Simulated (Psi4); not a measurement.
**triplet NBrO at 4 levels**

Wanted: a comparison of 4 runs (U-wB97M-V/def2-TZVP, U-wB97X/def2-TZVP, UB2PLYP/def2-TZVP, UCAM-B3LYP/def2-TZVP) of triplet NBrO. 

The results are computed with Psi4 1.11.

### Step 1. The system as given

The species is NBrO (3 atoms), meant as a triplet with charge 0. As SMILES of the parent species, `O=NBr`. Geometry: relaxed at PBE0-D4/def2-TZVP. That shape belongs to the parent species and isn't relaxed for this state.

Bond lengths: O1–N2 1.126 Å, N2–Br3 2.117 Å. Angles: O1–N2–Br3 114.9°.

### Step 2. The energy at U-wB97M-V/def2-TZVP (run 1)

File brno.xyz:

```xyz
3
BrNO
O      0.941780    -0.646800     0.448530
N     -0.044940    -0.636480    -0.092930
Br    -0.896840     1.283280    -0.355590
```

File run.py:

```python
import numpy as np
from ase.calculators.psi4 import Psi4
from ase.io import read

mol = read('brno.xyz')
calc = Psi4(atoms=mol, method='wb97m-v', basis='def2-TZVP', memory='2200MB', num_threads=1, charge=0, multiplicity=3, label='psi4-calc', reference='uks')
calc.psi4.set_options({'puream': True, 'e_convergence': 1e-09, 'd_convergence': 1e-08, 'scf_type': 'pk', 'dft_radial_points': 99, 'dft_spherical_points': 590, 'maxiter': 100})
mol.calc = calc

print(f'energy: {mol.get_potential_energy():.6f} eV')
```

The run is started by

```sh
$ python run.py
```

psi4-calc.dat:

```text
[...]
  Running in c1 symmetry.
[...]
  Nuclear repulsion =  140.795785520346357
[...]
  Multiplicity = 3
[...]
  Nalpha       = 26
  Nbeta        = 24
[...]
    Number of basis functions: 110
[...]
   @UKS iter   1: -2703.57598274281099   -1.67227e+00   1.28966e-02 DIIS/ADIIS
[...]
   @UKS iter  19: -2703.86688816146170   -6.36646e-12   6.16580e-09 DIIS
[...]
   @S^2 Observed:                2.011813036E+00
[...]
  @UKS Final Energy: -2703.86688816146170
   => Energetics <=
    Nuclear Repulsion Energy =            140.7957855203463566
    One-Electron Energy =               -4038.8239581502284636
    Two-Electron Energy =                1278.1749005502551881
    DFT Exchange-Correlation Energy =     -84.2221608833290389
    Empirical Dispersion Energy =           0.0000000000000000
    VV10 Nonlocal Energy =                  0.2085448014946111
    Total Energy =                      -2703.8668881614617021
[...]
 Multipole Moments:
 ------------------------------------------------------------------------------------
     Multipole            Electronic (a.u.)      Nuclear  (a.u.)        Total (a.u.)
 ------------------------------------------------------------------------------------
 L = 1.  Multiply by 2.5417464519 to convert [e a0] to [Debye]
 Dipole X            :         -3.1855909            3.2038493            0.0182585
 Dipole Y            :          4.4580444           -4.4709860           -0.0129416
 Dipole Z            :         -1.2738124            1.2824649            0.0086526
 Magnitude           :                                                    0.0239943
[...]
```

On the terminal:

```text
energy: -73575.965652 eV
```

Wall time 2.4 min (1 thread of Intel Xeon at 2.50GHz (Skylake/Cascade Lake), shared host); peak memory 1 GiB.

### Step 3. Energy and forces at U-wB97X/def2-TZVP (run 2)

File brno.py:

```python
import psi4

psi4.set_memory('2200 MB')
psi4.set_num_threads(1)
psi4.core.set_output_file('brno.out', False)

mol = psi4.geometry("""
0 3
O      0.941780    -0.646800     0.448530
N     -0.044940    -0.636480    -0.092930
Br    -0.896840     1.283280    -0.355590
units angstrom
symmetry c1
no_reorient
no_com
""")

psi4.set_options({
    'basis': 'def2-TZVP',
    'reference': 'uks',
    'puream': True,
    'e_convergence': 1e-09,
    'd_convergence': 1e-08,
    'scf_type': 'pk',
    'dft_radial_points': 99,
    'dft_spherical_points': 590,
    'maxiter': 100,
})

E, wfn = psi4.gradient('WB97X', return_wfn=True)
psi4.oeprop(wfn, 'MULLIKEN_CHARGES', 'MAYER_INDICES', 'QUADRUPOLE')
print('gradient / Eh bohr^-1')
print(E.np.round(6))
print(f'energy = {wfn.energy():.10f} Eh')
for k, v in sorted(psi4.core.scalar_variables().items()):
    print(f'{k:45s} {v:18.10f}')
```

The run is started by

```sh
$ python brno.py
```

brno.out:

```text
[...]
  Running in c1 symmetry.
[...]
  Nuclear repulsion =  140.795785520346357
[...]
  Multiplicity = 3
[...]
  Nalpha       = 26
  Nbeta        = 24
[...]
    Number of basis functions: 110
[...]
   @UKS iter   1: -2703.74318493289775   -1.66261e+00   1.30454e-02 ADIIS/DIIS
[...]
   @UKS iter  19: -2704.03844553199679   -8.64020e-12   9.06929e-09 DIIS
[...]
   @S^2 Observed:                2.016528021E+00
[...]
  @UKS Final Energy: -2704.03844553199679
   => Energetics <=
    Nuclear Repulsion Energy =            140.7957855203463566
    One-Electron Energy =               -4038.8417533123670182
    Two-Electron Energy =                1277.4453117776815816
    DFT Exchange-Correlation Energy =     -83.4377895176575066
    Empirical Dispersion Energy =           0.0000000000000000
    VV10 Nonlocal Energy =                  0.0000000000000000
    Total Energy =                      -2704.0384455319967856
[...]
  -Total Gradient:
     Atom            X                  Y                   Z
    ------   -----------------  -----------------  -----------------
       1       -0.067427266497     0.011939776440    -0.035796338251
       2        0.053709451419     0.005950119654     0.030170905475
       3        0.013705429721    -0.017879305466     0.005619757740
[...]
  Mulliken Charges: (a.u.)
   Center  Symbol    Alpha    Beta     Spin     Total
       1     O     4.32857  3.75379  0.57478 -0.08236
       2     N     3.80866  3.11129  0.69736  0.08005
       3    BR    17.86277 17.13492  0.72785  0.00231
   Total alpha = 26.00000, Total beta = 24.00000, Total charge = -0.00000
  Mayer Bond Indices:
  Total Bond Index:
  Irrep: 1 Size: 3 x 3
[...]
```

The script printed:

```text
gradient / Eh bohr^-1
[[-0.067427  0.01194  -0.035796]
 [ 0.053709  0.00595   0.030171]
 [ 0.013705 -0.017879  0.00562 ]]
energy = -2704.0384455320 Eh
CURRENT ENERGY                                  -2704.0384455320
CURRENT REFERENCE ENERGY                        -2704.0384455320
DD SOLVATION ENERGY                                 0.0000000000
DFT FUNCTIONAL TOTAL ENERGY                     -2704.0384455320
DFT TOTAL ENERGY                                -2704.0384455320
DFT VV10 ENERGY                                     0.0000000000
DFT XC ENERGY                                     -83.4377895177
GRID ELECTRONS ALPHA                               26.0000000184
GRID ELECTRONS BETA                                23.9999999483
GRID ELECTRONS TOTAL                               49.9999999667
NUCLEAR REPULSION ENERGY                          140.7957855203
ONE-ELECTRON ENERGY                             -4038.8417533124
PCM POLARIZATION ENERGY                             0.0000000000
PE ENERGY                                           0.0000000000
SCF ITERATION ENERGY                            -2704.0384455320
SCF ITERATIONS                                     19.0000000000
SCF TOTAL ENERGY                                -2704.0384455320
TWO-ELECTRON ENERGY                              1277.4453117777
XC GRID RADIAL POINTS                              99.0000000000
XC GRID SPHERICAL POINTS                          590.0000000000
XC GRID TOTAL POINTS                           165501.0000000000
```

Wall time 73 s (1 thread of Intel Xeon at 2.50GHz (Skylake/Cascade Lake), shared host); peak memory 1.1 GiB.

Run 3 isn't shown in full; the table further down has it.

### Step 4. A single-point energy at UCAM-B3LYP/def2-TZVP (run 4)

File job.dat:

```
memory 2.2 GB

molecule {
  0 3
  O      0.941780    -0.646800     0.448530
  N     -0.044940    -0.636480    -0.092930
  Br    -0.896840     1.283280    -0.355590
  units angstrom
  symmetry c1
  no_reorient
  no_com
}

set basis def2-TZVP
set reference uks
set puream true
set e_convergence 1e-09
set d_convergence 1e-08
set scf_type pk
set dft_radial_points 99
set dft_spherical_points 590
set maxiter 100

e, wfn = energy("cam-b3lyp", return_wfn=True)
```

The run is started by

```sh
$ psi4 -i job.dat -o job.out -n 1
```

job.out:

```text
[...]
  Running in c1 symmetry.
[...]
  Nuclear repulsion =  140.795785520346357
[...]
  Multiplicity = 3
[...]
  Nalpha       = 26
  Nbeta        = 24
[...]
    Number of basis functions: 110
[...]
   @UKS iter   1: -2703.83359350615819   -1.57970e+00   1.31816e-02 ADIIS/DIIS
[...]
   @UKS iter  18: -2704.12658263294134   -1.09139e-11   5.58320e-09 DIIS
[...]
   @S^2 Observed:                2.015289882E+00
[...]
  @UKS Final Energy: -2704.12658263294134
   => Energetics <=
    Nuclear Repulsion Energy =            140.7957855203463566
    One-Electron Energy =               -4038.7415816402863129
    Two-Electron Energy =                1276.7253914766602065
    DFT Exchange-Correlation Energy =     -82.9061779896617139
    Empirical Dispersion Energy =           0.0000000000000000
    VV10 Nonlocal Energy =                  0.0000000000000000
    Total Energy =                      -2704.1265826329413358
[...]
 Multipole Moments:
 ------------------------------------------------------------------------------------
     Multipole            Electronic (a.u.)      Nuclear  (a.u.)        Total (a.u.)
 ------------------------------------------------------------------------------------
 L = 1.  Multiply by 2.5417464519 to convert [e a0] to [Debye]
 Dipole X            :         45.6730220          -45.6741891           -0.0011672
 Dipole Y            :        -66.6802391           66.6790619           -0.0011772
 Dipole Z            :         17.9665969          -17.9673648           -0.0007680
 Magnitude           :                                                    0.0018269
[...]
```

Run time: 55 s. Hardware: 1 thread of Intel Xeon at 2.50GHz (Skylake/Cascade Lake), shared host; peak memory 1.1 GiB.

### Step 5. The series

| run | level | task | frozen core orbitals | energy (Eh) | dipole moment (D) | HOMO energy (eV) | LUMO energy (eV) | wall time |
| --- | --- | --- | --- | --- | --- | --- | --- | --- |
| 1 | U-wB97M-V/def2-TZVP | energy | 0 | -2703.866888 | 0.06 | -8.66 | -3.20 | 2.4 min |
| 2 | U-wB97X/def2-TZVP | gradient | 0 | -2704.038446 | 0.06 | -8.87 | -3.15 | 73 s |
| 3 | UB2PLYP/def2-TZVP (density fitting for correlation) | energy | 11 | -2703.575403 | – | -8.28 | -3.78 | 32 s |
| 4 | UCAM-B3LYP/def2-TZVP | energy | 0 | -2704.126583 | 0.00 | -7.95 | -4.27 | 55 s |

### Step 6. Summary of results

| quantity | value |
| --- | --- |
| run 4: total energy | -2704.12658 Eh |
| run 4: dipole moment | 0.00 D |
| run 4: HOMO energy (highest over α and β) | -7.95 eV |
| run 4: LUMO energy (lowest over α and β) | -4.27 eV |
| run 4: ⟨S²⟩ | 2.015 |

What this shows: Over runs 1, 2, 4 the dipole moment (its size) runs from 0.00 D (UCAM-B3LYP/def2-TZVP) to 0.06 D (U-wB97X/def2-TZVP). Totals of different functionals can't be ranked against each other. All runs together took 5.1 min, the longest 2.4 min.
